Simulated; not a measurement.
# NiGe: magnetic order and moments, part 2 of 2

Aim, for NiGe: relax the cell, then find which magnetic order is lowest.

DFT PBEsol, scalar-relativistic, plane waves, PAW for the base; runs at other levels say so in their headings and inputs. Steps at another level of theory say so in their titles or inputs.

### 4 Start: large parallel starting moments

The input, input.yaml:

```yaml
crystal:
  lattice:
    - [1.4939549617, 1.4939549617, 3.4814675843]
    - [1.4939549617, 3.4814675843, 1.4939549617]
    - [3.4814675843, 1.4939549617, 1.4939549617]
  atoms:
    - { symbol: Ni, position: [0.0, 0.0, 0.0], spin: 2.5 }
    - { symbol: Ge, position: [0.5, 0.5, 0.5] }
basis:
  ecutwfc: 420
kpoints:
  mp_grid: { grid: [18, 18, 18] }
hamiltonian:
  xc: pbesol
scf:
  occupations: { method: gaussian, width: 0.1 }
  lower_state_search: "off"
output:
  forces: true
  stress: true
  eigenvalues: true
  populations: true
magnetization:
  spin_polarized: true
```

Started as:

```sh
$ dft run input.yaml --threads 1 --pin off --max-ram 2560MiB --backend cpu --events-out ev --progress --plain --runs-dir out
```

Output, cut to the lines that bear on the results:

```text
Warning: RAYON_NUM_THREADS=1 ignored (pool sized by the plan → 1); use --threads N
[...]
Pseudopotentials: kind: paw
Pseudopotential: Ni, paw, valence charge 18, recommended cutoff 420 eV (normal), Ni.paw
Pseudopotential: Ge, paw, valence charge 14, recommended cutoff 420 eV (normal), Ge.paw
Functional definition: PBEsol
[...]
Crystal: 2 atoms, lattice volume = 25.555 Å³
Basis set: ecut = 420 eV, 517 PW (Γ), FFT grids on a1−a3, a2−a3, a3, exchange–correlation on 40×40×60 points (8 copies of the dense FFT grid, shifted against one another)
Bands: 22, of which v1, the nominal top of the filled ones, is band 16 counted from 1 (15 counted from 0)
Symmetry: 12 space group operations
Space group: R-3m (ITA 166), of the structure as read, at distance tolerance 2.9e-5 Å
Magnetic group: BNS 166.97 (UNI 1327), of the structure as read, at distance tolerance 2.9e-5 Å
k-points: 580 of 5832
[...]
Starting moments: Σ|m| = 2.5 μB on 1 of 2 sites
[...]
WARN: the starting moments were not kept: the SCF closed with an absolute magnetisation of 7.0e-7 μB, where they sum to 2.5 μB in size (1 site). That is at most 0.1 of that sum. Measured as dr2_m measures the in/out step, that magnetisation stands 6.5e-13 eV from none, at or under the [...]
SCF converged after 17 iterations
Magnetization: -0.0000 μB (16.0000 up, 16.0000 down)
Absolute magnetization: 0.0000 μB (∫|ρ↑−ρ↓|, with the PAW one-centre terms)
Spin contamination: 0.0000 ħ² per cell (⟨S²⟩ above its minimum at these occupations)
Per-site moments (μB) at R_I (Å): [(-4.0945534964861456e-7, 1.0205693554098594), (4.0402758622318855e-8, 1.0205693554098594)]
Free energy (F): -10058.760567 eV
[...]
E sigma→0 (E₀):  -10058.756781 eV
Entropy (-TS):   -0.007573 eV (-3.786 meV/atom)
Fermi energy:    16.384614 eV
[...]
--- Forces (eV/Å), atoms counted from 1 ---
  atom   1  Ni     0.00000000     0.00000000     0.00000000
  atom   2  Ge    -0.00000000    -0.00000000    -0.00000000
[...]
--- Stress (GPa, compression-positive) ---
        0.008213      -0.007226      -0.007226
       -0.007226       0.008213      -0.007226
       -0.007226      -0.007226       0.008213
  P = ⅓ Tr σ = 0.0082 GPa (0.082 kbar)
--- Band table (eV; the first three rows and the last of 1160) ---
[... band rows left out ...]
[...]
--- Löwdin populations: 2 sites ---
  site symbol       q [e]    m [muB]
     0     Ni     17.5052    -0.0000
     1     Ge     14.3094     0.0000
  spilling = 0.005796 (of n_electrons = 32.000000)
```

Wall time 79 s (1 thread of Arm Neoverse V1, shared host); peak memory 0.7 GiB.

Read-out: -5029.3784 eV/atom at zero smearing, pressure 0.01 GPa and no gap on the mesh. The moments have vanished. The log warns that the starting moments were lost.

### 5 Magnetic start: antiferromagnetic, doubled cell, propagation vector (0, 0, 1/2)

The input, input.yaml:

```yaml
crystal:
  lattice:
    - [1.4939549617, 1.4939549617, 3.4814675843]
    - [1.4939549617, 3.4814675843, 1.4939549617]
    - [6.9629351685, 2.9879099235, 2.9879099235]
  atoms:
    - { symbol: Ni, position: [0.0, 0.0, 1.0], spin: 1.0 }
    - { symbol: Ge, position: [0.5, 0.5, 0.25] }
    - { symbol: Ni, position: [0.0, 0.0, 0.5], spin: -1.0 }
    - { symbol: Ge, position: [0.5, 0.5, 0.75] }
basis:
  ecutwfc: 420
kpoints:
  mp_grid: { grid: [18, 18, 9] }
hamiltonian:
  xc: pbesol
scf:
  occupations: { method: gaussian, width: 0.1 }
  lower_state_search: "off"
output:
  forces: true
  stress: true
  eigenvalues: true
  populations: true
magnetization:
  spin_polarized: true
```

Started as:

```sh
$ dft run input.yaml --threads 1 --pin off --max-ram 2560MiB --backend cpu --events-out ev --progress --plain --runs-dir out
```

Output, cut to the lines that bear on the results:

```text
Warning: RAYON_NUM_THREADS=1 ignored (pool sized by the plan → 1); use --threads N
[...]
Pseudopotentials: kind: paw
Pseudopotential: Ni, paw, valence charge 18, recommended cutoff 420 eV (normal), Ni.paw
Pseudopotential: Ge, paw, valence charge 14, recommended cutoff 420 eV (normal), Ge.paw
Functional definition: PBEsol
[...]
Crystal: 4 atoms, lattice volume = 51.111 Å³
Basis set: ecut = 420 eV, 1013 PW (Γ), FFT grids on a1−a2, a2, −a1−a2+a3, exchange–correlation on 40×60×72 points (8 copies of the dense FFT grid, shifted against one another)
Bands: 40, of which v1, the nominal top of the filled ones, is band 32 counted from 1 (31 counted from 0)
Symmetry: 4 space group operations
Space group: C2/m (ITA 12), of the structure as read, at distance tolerance 3.7e-5 Å
Magnetic group: BNS 12.63 (UNI 70), of the structure as read, at distance tolerance 3.7e-5 Å
k-points: 775 of 2916
[...]
Starting moments: Σ|m| = 2 μB on 2 of 4 sites
[...]
WARN: the starting moments were not kept: the SCF closed with an absolute magnetisation of 7.4e-7 μB, where they sum to 2 μB in size (2 sites). That is at most 0.1 of that sum. Measured as dr2_m measures the in/out step, that magnetisation stands 5.5e-13 eV from none, at or under the [...]
Per-site moments (μB) at R_I (Å): [(-2.8504591497859916e-7, 1.0205693553943194), (-1.690569150673695e-17, 1.0205693553943194), (2.8504591497859916e-7, 1.0205693553943194), (1.690568583015201e-17, 1.0205693553943194)]
Free energy (F): -20117.521134 eV
[...]
E sigma→0 (E₀):  -20117.513561 eV
Entropy (-TS):   -0.015145 eV (-3.786 meV/atom)
Fermi energy:    16.384612 eV
[...]
--- Forces (eV/Å), atoms counted from 1 ---
  atom   1  Ni    -0.00000000     0.00000000    -0.00000000
  atom   2  Ge    -0.00000000     0.00000000     0.00000000
  atom   3  Ni     0.00000000     0.00000000     0.00000000
  atom   4  Ge     0.00000000    -0.00000000    -0.00000000
[...]
--- Stress (GPa, compression-positive) ---
        0.008242      -0.007232      -0.007232
       -0.007232       0.008242      -0.007230
       -0.007232      -0.007230       0.008242
  P = ⅓ Tr σ = 0.0082 GPa (0.082 kbar)
--- Band table (eV; the first three rows and the last of 1550) ---
[...]
--- Löwdin populations: 4 sites ---
  site symbol       q [e]    m [muB]
     0     Ni     17.5052    -0.0000
     1     Ge     14.3094     0.0000
     2     Ni     17.5052     0.0000
     3     Ge     14.3094     0.0000
  spilling = 0.005796 (of n_electrons = 64.000000)
```

Run time: 2.8 min. Hardware: 1 thread of Arm Neoverse V1, shared host; peak memory 1.8 GiB.

Result: -5029.3784 eV/atom at zero smearing, pressure 0.01 GPa and no gap on the mesh. The moments have vanished. The log warns that the starting moments were lost.

### 6 Which state is lowest

All runs keep the base geometry. A propagation vector, in units of the reciprocal vectors, doubles the cell. Energies are extrapolated to zero smearing. Site moments are spin moments in atom-centred spheres that scale with the neighbour distance.

```csv
start,ends,energy above the lowest (meV/atom),site moments (μB),gap on the mesh (eV),pressure (GPa),CPU time
no spin,non-magnetic (imposed),0.00,none,metal,0.0,3 min
large parallel starting moments,non-magnetic,0.00,none over 0.05,metal,0.0,79 s
"antiferromagnetic, doubled cell, propagation vector (0, 0, 1/2)",non-magnetic,0.00,none over 0.05,metal,0.0,2.8 min
```

### 7 Start: no spin polarisation, with r2SCAN

The input, input.yaml:

```yaml
crystal:
  lattice:
    - [1.4939549617, 1.4939549617, 3.4814675843]
    - [1.4939549617, 3.4814675843, 1.4939549617]
    - [3.4814675843, 1.4939549617, 1.4939549617]
  atoms:
    - { symbol: Ni, position: [0.0, 0.0, 0.0] }
    - { symbol: Ge, position: [0.5, 0.5, 0.5] }
basis:
  ecutwfc: 500
kpoints:
  mp_grid: { grid: [18, 18, 18] }
hamiltonian:
  xc: r2scan
scf:
  occupations: { method: gaussian, width: 0.1 }
  lower_state_search: "off"
output:
  forces: true
  stress: true
  eigenvalues: true
```

Started as:

```sh
$ dft run input.yaml --threads 1 --pin off --max-ram 2560MiB --backend cpu --events-out ev --progress --plain --runs-dir out
```

Output, cut to the lines that bear on the results:

```text
Warning: RAYON_NUM_THREADS=1 ignored (pool sized by the plan → 1); use --threads N
[...]
Pseudopotentials: kind: paw
Pseudopotential: Ni, paw, valence charge 18, recommended cutoff 500 eV (meta_gga), Ni.paw
Pseudopotential: Ge, paw, valence charge 14, recommended cutoff 500 eV (meta_gga), Ge.paw
Functional definition: r2SCAN
[...]
Crystal: 2 atoms, lattice volume = 25.555 Å³
Basis set: ecut = 500 eV, 649 PW (Γ), FFT grids on a1−a3, a2−a3, a3, exchange–correlation on 96×96×120 points (64 copies of the dense FFT grid, shifted against one another)
Bands: 20, of which v1, the nominal top of the filled ones, is band 16 counted from 1 (15 counted from 0)
Symmetry: 12 space group operations
Space group: R-3m (ITA 166), of the structure as read, at distance tolerance 2.9e-5 Å
k-points: 580 of 5832
[...]
SCF converged after 9 iterations
Free energy (F): -10148.193588 eV
[...]
E sigma→0 (E₀):  -10148.190012 eV
Entropy (-TS):   -0.007151 eV (-3.576 meV/atom)
Fermi energy:    16.420792 eV
[...]
--- Forces (eV/Å), atoms counted from 1 ---
  atom   1  Ni     0.00000000     0.00000000     0.00000000
  atom   2  Ge     0.00000000    -0.00000000    -0.00000000
[...]
--- Stress (GPa, compression-positive) ---
        1.565400      -0.330223      -0.330223
       -0.330223       1.565400      -0.330223
       -0.330223      -0.330223       1.565400
  P = ⅓ Tr σ = 1.5654 GPa (15.654 kbar)
--- Band table (eV; the first three rows and the last of 580) ---
  k-point 0: bands = ["-90.4939", "-49.6305", "-49.3176", "-49.3176", "-9.1565", "-9.1565", "-9.0707", "-8.9831", "-8.9831", "2.0169", "12.6545", "13.2756", "14.4147", "14.4147", "14.7214", "14.7214", "19.3166", "26.2366", "26.2366", "32.5379"]
[...]
```

It took 50 s on 1 thread of Arm Neoverse V1, shared host; peak memory 0.65 GiB.

Result: -5074.0950 eV/atom at zero smearing, pressure 1.57 GPa and no gap on the mesh.

### 8 Start: large parallel starting moments, with r2SCAN

Changes to input.yaml since step 7:

```diff
@@ -6,3 +6,3 @@
   atoms:
-    - { symbol: Ni, position: [0.0, 0.0, 0.0] }
+    - { symbol: Ni, position: [0.0, 0.0, 0.0], spin: 2.5 }
     - { symbol: Ge, position: [0.5, 0.5, 0.5] }
@@ -21 +21,4 @@
   eigenvalues: true
+  populations: true
+magnetization:
+  spin_polarized: true
```

Started as:

```sh
$ dft run input.yaml --threads 1 --pin off --max-ram 2560MiB --backend cpu --events-out ev --progress --plain --runs-dir out
```

Output, cut to the lines that bear on the results:

```text
Warning: RAYON_NUM_THREADS=1 ignored (pool sized by the plan → 1); use --threads N
[...]
Pseudopotentials: kind: paw
Pseudopotential: Ni, paw, valence charge 18, recommended cutoff 500 eV (meta_gga), Ni.paw
Pseudopotential: Ge, paw, valence charge 14, recommended cutoff 500 eV (meta_gga), Ge.paw
Functional definition: r2SCAN
[...]
Crystal: 2 atoms, lattice volume = 25.555 Å³
Basis set: ecut = 500 eV, 649 PW (Γ), FFT grids on a1−a3, a2−a3, a3, exchange–correlation on 96×96×120 points (64 copies of the dense FFT grid, shifted against one another)
Bands: 22, of which v1, the nominal top of the filled ones, is band 16 counted from 1 (15 counted from 0)
Symmetry: 12 space group operations
Space group: R-3m (ITA 166), of the structure as read, at distance tolerance 2.9e-5 Å
Magnetic group: BNS 166.97 (UNI 1327), of the structure as read, at distance tolerance 2.9e-5 Å
k-points: 580 of 5832
[...]
Starting moments: Σ|m| = 2.5 μB on 1 of 2 sites
[...]
WARN: the starting moments were not kept: the SCF closed with an absolute magnetisation of 9.0e-5 μB, where they sum to 2.5 μB in size (1 site). That is at most 0.1 of that sum. Measured as dr2_m measures the in/out step, that magnetisation stands 1.7e-8 eV from none, at or under the [...]
SCF converged after 26 iterations
Magnetization: 0.0001 μB (16.0000 up, 16.0000 down)
Absolute magnetization: 0.0001 μB (∫|ρ↑−ρ↓|, with the PAW one-centre terms)
Spin contamination: 0.0000 ħ² per cell (⟨S²⟩ above its minimum at these occupations)
Per-site moments (μB) at R_I (Å): [(7.342224108345787e-5, 1.0205693554098594), (4.868711452062032e-6, 1.0205693554098594)]
Free energy (F): -10148.193588 eV
[...]
E sigma→0 (E₀):  -10148.190012 eV
Entropy (-TS):   -0.007151 eV (-3.576 meV/atom)
Fermi energy:    16.420895 eV
[...]
--- Forces (eV/Å), atoms counted from 1 ---
  atom   1  Ni     0.00000000     0.00000000     0.00000000
  atom   2  Ge    -0.00000000    -0.00000000    -0.00000000
[...]
--- Stress (GPa, compression-positive) ---
        1.563614      -0.330255      -0.330255
       -0.330255       1.563614      -0.330255
       -0.330255      -0.330255       1.563614
  P = ⅓ Tr σ = 1.5636 GPa (15.636 kbar)
--- Band table (eV; the first three rows and the last of 1160) ---
[... band rows left out ...]
[...]
--- Löwdin populations: 2 sites ---
  site symbol       q [e]    m [muB]
     0     Ni     17.4998     0.0001
     1     Ge     14.3227     0.0000
  spilling = 0.005549 (of n_electrons = 32.000000)
```

Wall time 4.3 min (1 thread of Arm Neoverse V1, shared host); peak memory 0.88 GiB.

Read-out: -5074.0950 eV/atom at zero smearing, pressure 1.56 GPa and no gap on the mesh. The moments have vanished. The log warns that the starting moments were lost; that the state wasn't tested for a lower one.

### 9 The magnetic starts in order of energy with r2SCAN

All runs keep the base geometry. Energies are extrapolated to zero smearing. The moments by site are integrated in spheres around the atoms, sized by the neighbour distance.

```csv
start,ends,energy above the lowest (meV/atom),site moments (μB),gap on the mesh (eV),pressure (GPa),CPU time
no spin,non-magnetic (imposed),0.00,none,metal,1.6,50 s
large parallel starting moments,non-magnetic,0.00,none over 0.05,metal,1.6,4.3 min
```

### 10 Results

This closing draws on all 2 parts. Changes of volume or cell count from the first structure of part 1.

| quantity | value |
| --- | --- |
| relaxed cell (conventional) | a = 2.811 Å, b = 2.811 Å, c = 11.205 Å, α = 90.00°, β = 90.00°, γ = 120.00° |
| space group (0.01 Å) | R-3m (No. 166) |
| volume | 12.78 Å³/atom |
| formation energy (elements from runs with the same settings, not shown) | -0.15 eV/atom |
| magnetic state | non-magnetic from all starts in the table |
| magnetic state with r2SCAN | non-magnetic from all starts in the table |

The relaxed volume is 1.5 % smaller than at the start. No start in the table keeps a moment. All starts in the table with r2SCAN end without moments: as far as tried, the cell is non-magnetic at this level. A spin-polarised run here lost its starting moments, which speaks against magnetism, though one start doesn't rule it out.
